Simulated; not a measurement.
# MoRu2: from a guess to a relaxed structure

The task: take a trial cell of MoRu2 to zero force and stress.

Method: DFT PBE, scalar-relativistic, plane waves, PAW.

**1. Starting point**

It takes space group P4/mmm (No. 123, tetragonal). The conventional cell has a = 2.729 Å, b = 2.729 Å, c = 5.631 Å, α = 90.00°, β = 90.00°, γ = 90.00°. Mo (site symmetry 4/mmm) is surrounded by 8 Ru at 2.55 Å and 4 Mo at 2.73 Å. Ru (site symmetry 4mm) is surrounded by 1 Ru at 2.31 Å and 4 Mo at 2.55 Å.

Structure file:

```
Mo Ru
1.0
     2.72915    0.00000    0.00000
     0.00000    2.72915    0.00000
     0.00000    0.00000    5.63091
Mo Ru
1 2
Direct
  0.00000 0.00000 0.00000
  0.50000 0.50000 0.29500
  0.50000 0.50000 0.70500
```

Recipe of the guess: species swapped into a database cell of Ga2Cu (P4/mmm, No. 123), with Ru on the Ga sites and Mo on the Cu sites. Its size is a rough estimate.

**2. A first look at the guess**

input.yaml

```yaml
crystal:
  lattice:
    - [2.72914633, 0.0, 0.0]
    - [0.0, 2.72914633, 0.0]
    - [0.0, 0.0, 5.63091395]
  atoms:
    - { symbol: Mo, position: [0.0, 0.0, 0.0] }
    - { symbol: Ru, position: [0.5, 0.5, 0.29499999] }
    - { symbol: Ru, position: [0.5, 0.5, 0.70500001] }
basis:
  ecutwfc: 420
kpoints:
  mp_grid: { grid: [6, 6, 4] }
hamiltonian:
  xc: pbe
scf:
  occupations: { method: gaussian, width: 0.1 }
  lower_state_search: "off"
output:
  forces: true
  stress: true
  eigenvalues: true
```

Command:

```console
> dft run input.yaml --threads 1 --pin off --max-ram 2560MiB --backend cpu --events-out ev --progress --plain --runs-dir out
```

Standard output (excerpt; [...] marks lines left out):

```text
Warning: RAYON_NUM_THREADS=1 ignored (pool sized by the plan → 1); use --threads N
[...]
Pseudopotentials: kind: paw
Pseudopotential: Mo, paw, valence charge 14, recommended cutoff 420 eV (normal), Mo.paw
Pseudopotential: Ru, paw, valence charge 16, recommended cutoff 420 eV (normal), Ru.paw
Functional definition: PBE
[...]
Crystal: 3 atoms, lattice volume = 41.940 Å³
Basis set: ecut = 420 eV, 839 PW (Γ), exchange–correlation on 40×40×80 points (8 copies of the dense FFT grid, shifted against one another)
Bands: 28, of which v1, the nominal top of the filled ones, is band 23 counted from 1 (22 counted from 0)
Symmetry: 16 space group operations
Space group: P4/mmm (ITA 123), of the structure as read, at distance tolerance 3.5e-5 Å
k-points: 30 of 144
[...]
SCF iter   1: F=—  HF=-16711.611656 eV  |F-HF|=—  |Δ(HF+E_count)|=         —  Δρ=2.64e-2  dr2=8.06e-1  ethr=1.77e-3  ⟨swp⟩=5.2  Hψ=3424  notcnv=0
[...]
SCF iter   7: F=-16711.536905 eV  HF=-16711.536905 eV  |F-HF|=5.77e-9  |Δ(HF+E_count)|=   5.62e-8  Δρ=1.56e-5  dr2=7.28e-8  ethr=2.17e-10  ⟨swp⟩=5.5  Hψ=3673  notcnv=0
[...]
SCF converged after 7 iterations
Free energy (F): -16711.536905 eV
[...]
E sigma→0 (E₀):  -16711.528868 eV
Entropy (-TS):   -0.016073 eV (-5.358 meV/atom)
Fermi energy:    23.016433 eV
[...]
--- Forces (eV/Å), atoms counted from 1 ---
  atom   1  Mo     0.00000000     0.00000000     0.00000000
  atom   2  Ru     0.00000000     0.00000000     1.58205943
  atom   3  Ru     0.00000000     0.00000000    -1.58205943
[...]
--- Stress (GPa, compression-positive) ---
       36.985692       0.000000       0.000000
        0.000000      36.985692       0.000000
        0.000000       0.000000      46.637153
  P = ⅓ Tr σ = 40.2028 GPa (402.028 kbar)
--- Band table (eV; the first three rows and the last of 30) ---
[...]
```

It took 2.7 s on 1 thread of Intel Xeon Platinum 8259CL at 2.50GHz (Skylake/Cascade Lake), shared host; peak memory 0.39 GiB.

Read-out: pressure 40.2 GPa, largest force 1.58 eV/Å, gap on this mesh none (metal). A guess like this is first relaxed loosely on the coarse mesh.

**3. A loose first relaxation**

input.yaml: that of step 2 with these lines changed.

```diff
@@ -22 +22,6 @@
   eigenvalues: true
+relax:
+  adjacent_minimum: "off"
+  f_tol: 0.04
+  max_steps: 70
+  cell: { stress_tol: 0.4 }
```

Command:

```console
> dft run input.yaml --threads 1 --pin off --max-ram 2560MiB --backend cpu --events-out ev --progress --plain --runs-dir out
```

Standard output:

```text
Warning: RAYON_NUM_THREADS=1 ignored (pool sized by the plan → 1); use --threads N
Engine: dft, x86_64-unknown-linux-gnu
[... 4 set-up lines as earlier in the session ...]
  parameter kappa = 0.804
  parameter beta = 0.06672455060314922
  exchange = pbe_x(kappa = kappa, mu = beta*pi^2/3)
  correlation = pbe_c(beta = beta)
Crystal: 3 atoms, lattice volume = 41.940 Å³
Basis set: ecut = 420 eV, 839 PW (Γ), exchange–correlation on 40×40×80 points (8 copies of the dense FFT grid, shifted against one another)
Bands: 28, of which v1, the nominal top of the filled ones, is band 23 counted from 1 (22 counted from 0)
[... 2 set-up lines as earlier in the session ...]
k-points: 30 of 144
Non-local potential: Mo, projectors of the file, l = 0: 3, l = 1: 2, l = 2: 2, l = 3: 1
Non-local potential: Ru, projectors of the file, l = 0: 3, l = 1: 2, l = 2: 2, l = 3: 1
PAW form: soft (Blöchl's): semilocal exchange-correlation on the pseudo side does not see the compensation charge
PAW one-centre angular grid: Mo, 590 points (default); XC on 64 Gauss nodes
PAW one-centre angular grid: Ru, 590 points (default); XC on 64 Gauss nodes
Initial density: superposition of atomic densities (neutral atoms: chi_scale 0, normalization atom), corrected by the library's trained network
Initial wavefunctions: pseudopotential atomic-orbital guess
Functional: x = pbe(κ = 0.804, μ = 0.2195149727645171), c = pbe(β = 0.06672455060314922)
SCF iter   1: F=—  HF=-16711.611656 eV  |F-HF|=—  |Δ(HF+E_count)|=         —  Δρ=2.64e-2  dr2=8.06e-1  ethr=1.77e-3  ⟨swp⟩=5.2  Hψ=3424  notcnv=0
preconditioner: auto → Kerker (q_TF=auto, 2.771 Å⁻¹)  [metal: Δε(μ)=0.047 eV  Ē_g=5.207 eV  σ=0.100 eV  W_gap=0.26  n_scr=16 (ndim 8)  ℏωp=26.9 eV  f_vac=0.000  D(μ)=2.60/eV (n_scr^D=30)]
SCF iter   2: F=—  HF=-16711.558476 eV  |F-HF|=—  |Δ(HF+E_count)|=   5.32e-2  Δρ=1.22e-2  dr2=2.26e-1  ethr=1.75e-3  ⟨swp⟩=1.0  Hψ=1080  notcnv=0
SCF iter   3: F=—  HF=-16711.537801 eV  |F-HF|=—  |Δ(HF+E_count)|=   2.07e-2  Δρ=1.95e-3  dr2=4.47e-3  ethr=4.91e-4  ⟨swp⟩=1.8  Hψ=874  notcnv=0  defer=1
SCF iter   4: F=—  HF=-16711.536925 eV  |F-HF|=—  |Δ(HF+E_count)|=   8.76e-4  Δρ=4.90e-4  dr2=1.52e-4  ethr=9.71e-6  ⟨swp⟩=2.0  Hψ=1202  notcnv=0  defer=3
SCF iter   5: F=—  HF=-16711.536896 eV  |F-HF|=—  |Δ(HF+E_count)|=   2.91e-5  Δρ=1.59e-4  dr2=1.54e-5  ethr=3.30e-7  ⟨swp⟩=2.0  Hψ=1401  notcnv=0  defer=3
SCF iter   6: F=—  HF=-16711.536905 eV  |F-HF|=—  |Δ(HF+E_count)|=   8.95e-6  Δρ=6.05e-5  dr2=2.10e-6  ethr=3.35e-8  ⟨swp⟩=2.4  Hψ=1096  notcnv=0  defer=6
SCF iter   7: F=-16711.536905 eV  HF=-16711.536905 eV  |F-HF|=6.05e-9  |Δ(HF+E_count)|=   5.47e-8  Δρ=1.56e-5  dr2=7.25e-8  ethr=2.17e-10  ⟨swp⟩=5.5  Hψ=3670  notcnv=0
SCF 1 converged in 7 iterations: F = -16711.536905 eV  dr2 = 7.25e-8
relax step   1: F+E_penalty+E_count = -16711.53690469 eV  Δ(F+E_penalty+E_count) = +0.000e0 eV  max|allowed force component| = 1.582e0 eV/Å  Δτ_max = 0.0000 Å  P = +40.203 GPa  Ω = 41.940 Å³  (7 SCF iters, dr2 threshold 1.00e-7 eV, accepted)
Crystal: 3 atoms, lattice volume = 47.561 Å³
Basis set: ecut = 420 eV, 927 PW (Γ), exchange–correlation on 40×40×80 points (8 copies of the dense FFT grid, shifted against one another)
Initial density: handed on by an earlier stage of this run
Initial wavefunctions: those handed on with the density
SCF iter   1: F=—  HF=-16712.274144 eV  |F-HF|=—  |Δ(HF+E_count)|=         —  Δρ=3.00e-2  dr2=1.45e0  ethr=3.10e-3  ⟨swp⟩=5.0  Hψ=3243  notcnv=0
preconditioner: auto → Kerker (q_TF=auto, 2.713 Å⁻¹)  [metal: Δε(μ)=0.009 eV  Ē_g=4.523 eV  σ=0.100 eV  W_gap=0.05  n_scr=16 (ndim 8)  ℏωp=25.3 eV  f_vac=0.000  D(μ)=4.37/eV (n_scr^D=54)]
SCF iter   2: F=—  HF=-16712.212875 eV  |F-HF|=—  |Δ(HF+E_count)|=   6.13e-2  Δρ=1.45e-2  dr2=4.06e-1  ethr=3.10e-3  ⟨swp⟩=1.0  Hψ=1080  notcnv=0
SCF iter   3: F=—  HF=-16712.186434 eV  |F-HF|=—  |Δ(HF+E_count)|=   2.64e-2  Δρ=2.12e-3  dr2=8.53e-3  ethr=8.83e-4  ⟨swp⟩=1.6  Hψ=860  notcnv=0
SCF iter   4: F=—  HF=-16712.185306 eV  |F-HF|=—  |Δ(HF+E_count)|=   1.13e-3  Δρ=4.74e-4  dr2=3.18e-4  ethr=1.85e-5  ⟨swp⟩=2.0  Hψ=1225  notcnv=0
SCF iter   5: F=—  HF=-16712.185256 eV  |F-HF|=—  |Δ(HF+E_count)|=   5.01e-5  Δρ=1.84e-4  dr2=2.57e-5  ethr=6.92e-7  ⟨swp⟩=2.2  Hψ=1108  notcnv=0
SCF iter   6: F=—  HF=-16712.185346 eV  |F-HF|=—  |Δ(HF+E_count)|=   8.96e-5  Δρ=5.63e-5  dr2=1.51e-6  ethr=5.58e-8  ⟨swp⟩=2.0  Hψ=1216  notcnv=0  defer=2
SCF iter   7: F=-16712.185346 eV  HF=-16712.185346 eV  |F-HF|=7.93e-10  |Δ(HF+E_count)|=   2.83e-8  Δρ=1.53e-5  dr2=9.58e-8  ethr=6.52e-10  ⟨swp⟩=6.3  Hψ=3567  notcnv=0
SCF 2 converged in 7 iterations: F = -16712.185346 eV  dr2 = 9.58e-8
relax step   2: F+E_penalty+E_count = -16712.18534561 eV  Δ(F+E_penalty+E_count) = -6.484e-1 eV  max|allowed force component| = 9.529e-2 eV/Å  Δτ_max = 0.0379 Å  P = -1.789 GPa  Ω = 47.561 Å³  energy of the carried Pulay correction = -2.565e-3 eV  (7 SCF iters, dr2 threshold 3.00e-7 eV, accepted)
Crystal: 3 atoms, lattice volume = 47.163 Å³
iter 1 solved again at ethr=1.23e-5 eV; its pass at ethr=3.10e-3 eV (dr2=5.66e-3 eV) is discarded
SCF iter   1: F=—  HF=-16712.193150 eV  |F-HF|=—  |Δ(HF+E_count)|=         —  Δρ=2.81e-3  dr2=5.36e-3  ethr=1.23e-5  ⟨swp⟩=2.0  Hψ=3844  notcnv=0
preconditioner: auto → Kerker (q_TF=auto, 2.717 Å⁻¹)  [metal: Δε(μ)=0.058 eV  Ē_g=4.505 eV  σ=0.100 eV  W_gap=0.30  n_scr=16 (ndim 8)  ℏωp=25.4 eV  f_vac=0.000  D(μ)=3.42/eV (n_scr^D=38)]
SCF iter   2: F=—  HF=-16712.192790 eV  |F-HF|=—  |Δ(HF+E_count)|=   3.60e-4  Δρ=1.24e-3  dr2=1.14e-3  ethr=1.17e-5  ⟨swp⟩=1.0  Hψ=841  notcnv=0
SCF iter   3: F=—  HF=-16712.192704 eV  |F-HF|=—  |Δ(HF+E_count)|=   8.60e-5  Δρ=2.15e-4  dr2=2.26e-5  ethr=2.48e-6  ⟨swp⟩=1.3  Hψ=849  notcnv=0
SCF iter   4: F=—  HF=-16712.192775 eV  |F-HF|=—  |Δ(HF+E_count)|=   7.09e-5  Δρ=2.71e-5  dr2=1.43e-7  ethr=4.91e-8  ⟨swp⟩=2.0  Hψ=1092  notcnv=0
iter 5 did not close the SCF: its close was put off for the readings that it lacked (scf_convergence_deferred on its scf_iter line)
SCF iter   5: F=-16712.192775 eV  HF=-16712.192775 eV  |F-HF|=1.18e-8  |Δ(HF+E_count)|=   4.26e-8  Δρ=6.20e-6  dr2=2.09e-8  ethr=3.11e-10  ⟨swp⟩=2.0  Hψ=1514  notcnv=0
SCF iter   6: F=-16712.192775 eV  HF=-16712.192775 eV  |F-HF|=6.55e-11  |Δ(HF+E_count)|=   1.20e-9  Δρ=1.66e-6  dr2=1.00e-9  ethr=4.55e-11  ⟨swp⟩=2.0  Hψ=2263  notcnv=0
SCF 3 converged in 6 iterations: F = -16712.192775 eV  dr2 = 1.00e-9
relax step   3: F+E_penalty+E_count = -16712.19277490 eV  Δ(F+E_penalty+E_count) = -7.429e-3 eV  max|allowed force component| = 4.463e-2 eV/Å  Δτ_max = 0.0042 Å  P = -0.349 GPa  Ω = 47.163 Å³  energy of the carried Pulay correction = -2.395e-3 eV  (6 SCF iters, dr2 threshold 3.00e-7 eV, accepted)
Crystal: 3 atoms, lattice volume = 46.896 Å³
Basis set: ecut = 420 eV, 919 PW (Γ), exchange–correlation on 40×40×80 points (8 copies of the dense FFT grid, shifted against one another)
iter 1 solved again at ethr=6.73e-6 eV; its pass at ethr=3.10e-3 eV (dr2=3.09e-3 eV) is discarded
SCF iter   1: F=—  HF=-16712.195309 eV  |F-HF|=—  |Δ(HF+E_count)|=         —  Δρ=2.72e-3  dr2=2.91e-3  ethr=6.73e-6  ⟨swp⟩=2.0  Hψ=4407  notcnv=0
preconditioner: auto → Kerker (q_TF=auto, 2.720 Å⁻¹)  [metal: Δε(μ)=0.031 eV  Ē_g=4.529 eV  σ=0.100 eV  W_gap=0.17  n_scr=16 (ndim 8)  ℏωp=25.4 eV  f_vac=0.000  D(μ)=3.35/eV (n_scr^D=38)]
SCF iter   2: F=—  HF=-16712.195048 eV  |F-HF|=—  |Δ(HF+E_count)|=   2.61e-4  Δρ=1.22e-3  dr2=5.64e-4  ethr=6.32e-6  ⟨swp⟩=1.0  Hψ=840  notcnv=0
SCF iter   3: F=—  HF=-16712.195001 eV  |F-HF|=—  |Δ(HF+E_count)|=   4.65e-5  Δρ=2.25e-4  dr2=1.13e-5  ethr=1.23e-6  ⟨swp⟩=1.2  Hψ=846  notcnv=0
SCF iter   4: F=—  HF=-16712.195052 eV  |F-HF|=—  |Δ(HF+E_count)|=   5.03e-5  Δρ=3.00e-5  dr2=5.86e-7  ethr=2.45e-8  ⟨swp⟩=2.0  Hψ=1149  notcnv=0
iter 5 did not close the SCF: its close was put off for the readings that it lacked (scf_convergence_deferred on its scf_iter line)
SCF iter   5: F=-16712.195052 eV  HF=-16712.195052 eV  |F-HF|=1.41e-8  |Δ(HF+E_count)|=   1.04e-8  Δρ=1.03e-5  dr2=4.36e-8  ethr=1.27e-9  ⟨swp⟩=2.0  Hψ=1207  notcnv=0
SCF iter   6: F=-16712.195052 eV  HF=-16712.195052 eV  |F-HF|=3.18e-9  |Δ(HF+E_count)|=   3.94e-9  Δρ=2.76e-6  dr2=7.40e-9  ethr=9.47e-11  ⟨swp⟩=1.9  Hψ=2521  notcnv=0
SCF 4 converged in 6 iterations: F = -16712.195052 eV  dr2 = 7.40e-9
relax step   4: F+E_penalty+E_count = -16712.19505171 eV  Δ(F+E_penalty+E_count) = -2.277e-3 eV  max|allowed force component| = 2.472e-2 eV/Å  Δτ_max = 0.0056 Å  P = +0.362 GPa  Ω = 46.896 Å³  energy of the carried Pulay correction = -2.279e-3 eV  (6 SCF iters, dr2 threshold 3.00e-7 eV, accepted)
Crystal: 3 atoms, lattice volume = 46.982 Å³
iter 1 solved again at ethr=9.38e-8 eV; its pass at ethr=3.10e-3 eV (dr2=4.31e-5 eV) is discarded
SCF iter   1: F=—  HF=-16712.195066 eV  |F-HF|=—  |Δ(HF+E_count)|=         —  Δρ=2.64e-4  dr2=4.56e-5  ethr=9.38e-8  ⟨swp⟩=2.0  Hψ=3788  notcnv=0
preconditioner: auto → Kerker (q_TF=auto, 2.719 Å⁻¹)  [metal: Δε(μ)=0.035 eV  Ē_g=4.519 eV  σ=0.100 eV  W_gap=0.19  n_scr=16 (ndim 8)  ℏωp=25.4 eV  f_vac=0.000  D(μ)=3.35/eV (n_scr^D=38)]
SCF iter   2: F=—  HF=-16712.195112 eV  |F-HF|=—  |Δ(HF+E_count)|=   4.62e-5  Δρ=1.37e-4  dr2=9.14e-6  ethr=9.38e-8  ⟨swp⟩=1.1  Hψ=842  notcnv=0
iter 3 did not close the SCF: its close was put off for the readings that it lacked (scf_convergence_deferred on its scf_iter line)
SCF iter   3: F=-16712.195112 eV  HF=-16712.195112 eV  |F-HF|=2.14e-8  |Δ(HF+E_count)|=   7.26e-8  Δρ=2.27e-5  dr2=9.37e-8  ethr=1.99e-8  ⟨swp⟩=1.7  Hψ=892  notcnv=0
iter 4 did not close the SCF: its close was put off for the readings that it lacked (scf_convergence_deferred on its scf_iter line)
SCF iter   4: F=-16712.195112 eV  HF=-16712.195112 eV  |F-HF|=5.53e-9  |Δ(HF+E_count)|=   3.64e-8  Δρ=3.65e-6  dr2=9.54e-9  ethr=2.04e-10  ⟨swp⟩=2.0  Hψ=1143  notcnv=0
iter 5 did not close the SCF: its close was put off for the readings that it lacked (scf_convergence_deferred on its scf_iter line)
SCF iter   5: F=-16712.195112 eV  HF=-16712.195112 eV  |F-HF|=1.13e-10  |Δ(HF+E_count)|=  3.49e-10  Δρ=8.42e-7  dr2=3.21e-10  ethr=2.07e-11  ⟨swp⟩=2.3  Hψ=1227  notcnv=0
SCF iter   6: F=-16712.195112 eV  HF=-16712.195112 eV  |F-HF|=3.64e-12  |Δ(HF+E_count)|=  3.64e-12  Δρ=1.79e-7  dr2=1.46e-11  ethr=1.00e-12  ⟨swp⟩=1.1  Hψ=2102  notcnv=0
SCF 5 converged in 6 iterations: F = -16712.195112 eV  dr2 = 1.46e-11
relax step   5: F+E_penalty+E_count = -16712.19511223 eV  Δ(F+E_penalty+E_count) = -6.052e-5 eV  max|allowed force component| = 1.590e-2 eV/Å  Δτ_max = 0.0017 Å  P = -0.056 GPa  Ω = 46.982 Å³  energy of the carried Pulay correction = -2.316e-3 eV  (6 SCF iters, dr2 threshold 3.00e-7 eV, accepted)
Initial wavefunctions: pseudopotential atomic-orbital guess (no wavefunctions were taken with the density)
iter 1 solved again at ethr=9.96e-8 eV; its pass at ethr=3.10e-3 eV (dr2=4.58e-5 eV) is discarded
SCF iter   1: F=—  HF=-16712.196909 eV  |F-HF|=—  |Δ(HF+E_count)|=         —  Δρ=4.83e-4  dr2=5.37e-6  ethr=9.96e-8  ⟨swp⟩=3.1  Hψ=5545  notcnv=0
preconditioner: auto → Kerker (q_TF=auto, 2.719 Å⁻¹)  [metal: Δε(μ)=0.035 eV  Ē_g=4.518 eV  σ=0.100 eV  W_gap=0.19  n_scr=16 (ndim 8)  ℏωp=25.4 eV  f_vac=0.000  D(μ)=3.35/eV (n_scr^D=38)]
SCF iter   2: F=—  HF=-16712.197100 eV  |F-HF|=—  |Δ(HF+E_count)|=   1.91e-4  Δρ=2.49e-4  dr2=1.46e-6  ethr=1.17e-8  ⟨swp⟩=1.0  Hψ=840  notcnv=0
SCF iter   3: F=—  HF=-16712.197152 eV  |F-HF|=—  |Δ(HF+E_count)|=   5.24e-5  Δρ=6.29e-6  dr2=4.86e-9  ethr=3.18e-9  ⟨swp⟩=2.8  Hψ=1503  notcnv=0
iter 4 did not close the SCF: its close was put off for the readings that it lacked (scf_convergence_deferred on its scf_iter line)
SCF iter   4: F=-16712.197152 eV  HF=-16712.197152 eV  |F-HF|=4.37e-11  |Δ(HF+E_count)|=   5.00e-9  Δρ=1.08e-6  dr2=2.34e-10  ethr=1.06e-11  ⟨swp⟩=2.4  Hψ=1350  notcnv=0
iter 5 did not close the SCF: its close was put off for the readings that it lacked (scf_convergence_deferred on its scf_iter line)
SCF iter   5: F=-16712.197152 eV  HF=-16712.197152 eV  |F-HF|=1.82e-11  |Δ(HF+E_count)|=  8.00e-11  Δρ=2.62e-7  dr2=3.07e-11  ethr=1.00e-12  ⟨swp⟩=1.0  Hψ=841  notcnv=0
SCF iter   6: F=-16712.197152 eV  HF=-16712.197152 eV  |F-HF|=3.64e-12  |Δ(HF+E_count)|=  3.64e-12  Δρ=5.86e-8  dr2=1.05e-12  ethr=1.00e-12  ⟨swp⟩=2.0  Hψ=2218  notcnv=0
SCF 6 converged in 6 iterations: F = -16712.197152 eV  dr2 = 1.05e-12
relax step   6: F+E_penalty+E_count = -16712.19715243 eV  Δ(F+E_penalty+E_count) = -2.040e-3 eV  max|allowed force component| = 1.637e-2 eV/Å  Δτ_max = 0.0000 Å  P = -0.037 GPa  Ω = 46.982 Å³  stress off target by 1.29e-1 GPa  SCF on the basis re-selected at this cell (its energy is not comparable with the rows above)  (6 SCF iters)
basis re-selected at this cell: Δ(F+E_penalty+E_count) = -2.040e-3 eV, ΔP = +0.018 GPa vs the last step (what re-selecting the basis moved, of the pressure what is left beyond the Pulay correction that the steps carried, after the strain that the cell walked since its last selection, with what the two solves' SCF thresholds leave and, on support functions, any second-order correction that the steps lacked; it is no measure of the basis error at this ecutwfc). This SCF's stress stands 1.29e-1 GPa from its target on what of the cell is left free (relax.cell.stress_tol is 4.00e-1 GPa) and its largest allowed force component is 1.64e-2 eV/Å (relax.f_tol is 4.00e-2 eV/Å): within both
SCF converged after 6 iterations
Free energy (F): -16712.197152 eV
Harris-Foulkes:  -16712.197152 eV  (|F-HF|=3.64e-12)
Internal energy: -16712.180387 eV  (E = F + TS)
E sigma→0 (E₀):  -16712.188770 eV
Entropy (-TS):   -0.016765 eV (-5.588 meV/atom)
Fermi energy:    20.066683 eV
--- Per-component energies (eV) ---
  E_band       = -270.915415
  E_kinetic    = 1470.837139
  E_local      = -3811.464868  (includes V_loc(G=0)·N_el)
  E_nonlocal   = 831.421179
  E_hartree    = 1266.789849
  E_xc         = -563.503082
  E_vxc        = -705.938213  (∫ρ·V_xc dr)
  E_paw        = -10123.973625  (= ΣΔE_a)
  E_vpaw       = -589.350072  (= ΣTr[D̂ρ^β])
  E_aug_tail   = -0.000309  (compensation charges beyond the density's cutoff)
  E_ewald      = -5782.286669
  E_smearing   = -0.016765  (= −TS)
  E_closure    = -0.000000  (closes the sum)
  Σ components = -16712.197152   (vs F -16712.197152, Δ=0.00e0)
--- Forces (eV/Å), atoms counted from 1 ---
  atom   1  Mo     0.00000000     0.00000000     0.00000000
  atom   2  Ru    -0.00000000     0.00000000     0.01637395
  atom   3  Ru     0.00000000     0.00000000    -0.01637395
  max |Σ_I F_I| component: 6.55e-29 eV/Å
--- Stress (GPa, compression-positive) ---
        0.008722      -0.000000       0.000000
       -0.000000       0.008722       0.000000
        0.000000       0.000000      -0.129123
  P = ⅓ Tr σ = -0.0372 GPa (-0.372 kbar)
--- Band table (eV; the first three rows and the last of 30) ---
  k-point 0: bands = ["-52.6414", "-52.5065", "-40.8151", "-23.1562", "-22.3905", "-22.3905", "-22.2893", "-22.2893", "-22.2716", "-14.9483", "-14.4874", "-14.4874", "13.0556", "14.3345", "15.0253", "16.2251", "16.6394", "18.1861", "18.3236", "18.4247", "18.4247", "18.9770", "18.9770", "20.1696", "20.7469", "21.4552", "21.8042", "23.1210"]
  k-point 1: bands = ["-52.6408", "-52.5071", "-40.8151", "-23.1611", "-22.3886", "-22.3886", "-22.2913", "-22.2913", "-22.2657", "-14.9509", "-14.4873", "-14.4873", "13.4033", "14.5506", "15.1417", "15.7144", "16.3368", "17.4173", "18.0068", "18.0068", "18.4070", "19.6918", "19.6918", "20.2414", "20.6497", "21.5742", "22.7599", "22.7599"]
  k-point 2: bands = ["-52.6403", "-52.5077", "-40.8150", "-23.1658", "-22.3866", "-22.3866", "-22.2934", "-22.2934", "-22.2598", "-14.9534", "-14.4872", "-14.4872", "14.0702", "14.6020", "15.2205", "15.3194", "16.0139", "16.5447", "17.7960", "17.7960", "18.5874", "20.3542", "20.3542", "20.3984", "20.4682", "21.8018", "22.1458", "22.1458"]
  k-point 29: bands = ["-52.5713", "-52.4402", "-40.6474", "-23.0658", "-22.7177", "-22.7177", "-22.6152", "-22.6152", "-22.2031", "-15.1481", "-15.1481", "-14.8117", "15.0083", "15.0083", "15.1514", "15.5652", "15.7490", "17.3794", "18.4231", "18.4231", "19.6924", "19.6924", "21.7568", "21.9666", "22.9249", "22.9917", "24.5384", "26.9028"]
--- Relaxed structure (5 steps of the walk, 5 accepted, 1 SCFs on fresh bases) ---
  F+E_penalty+E_count = -16712.19715243 eV   max|allowed force component| = 1.637e-2 eV/Å   (the final SCF, on the basis selected at the relaxed cell)
  cell:  # Å, volume = 46.9821 Å³
    - [2.8041108679344107, 0.0, 0.0]
    - [1.5128288433948814e-34, 2.8041108679344107, 0.0]
    - [0.0, 0.0, 5.975061688409404]
  atoms:
    - { symbol: Mo, position: [1.0467727775426392e-33, -5.733727292719512e-35, 0.0] }
    - { symbol: Ru, position: [0.49999999999999994, 0.49999999999999994, 0.3031652477546501] }
    - { symbol: Ru, position: [0.49999999999999994, 0.49999999999999994, 0.6968347522453499] }
```

Run time: 16 s. Hardware: 1 thread of Intel Xeon Platinum 8259CL at 2.50GHz (Skylake/Cascade Lake), shared host; peak memory 0.41 GiB.

Step by step:

```csv
step,energy from step 1 (eV/cell),largest force component (eV/Å),pressure (GPa),volume (Å³)
1,0.0000,1.5821,40.20,41.94
2,-0.6484,0.0953,-1.79,47.56
3,-0.6559,0.0446,-0.35,47.16
4,-0.6581,0.0247,0.36,46.90
5,-0.6582,0.0159,-0.06,46.98
6,-0.6602,0.0164,-0.04,46.98
```

Step 1 is the start. Step 6 repeats the geometry before it on a plane-wave basis chosen anew for that cell, so its energy need not be comparable with the rows above.

|  | before | after | change |
| --- | --- | --- | --- |
| a (Å) | 2.729 | 2.804 | +2.7 % |
| b (Å) | 2.729 | 2.804 | +2.7 % |
| c (Å) | 5.631 | 5.975 | +6.1 % |
| volume (Å³/atom) | 13.98 | 15.66 | +12.0 % |
| shortest distance (Å) | 2.309 | 2.352 | +1.9 % |
| space group (0.01 Å) | P4/mmm | P4/mmm | same |

Forces and stress were held to the start's 16 operations: a distortion of lower symmetry was not tested.

(Continued in part 2 of 2.)
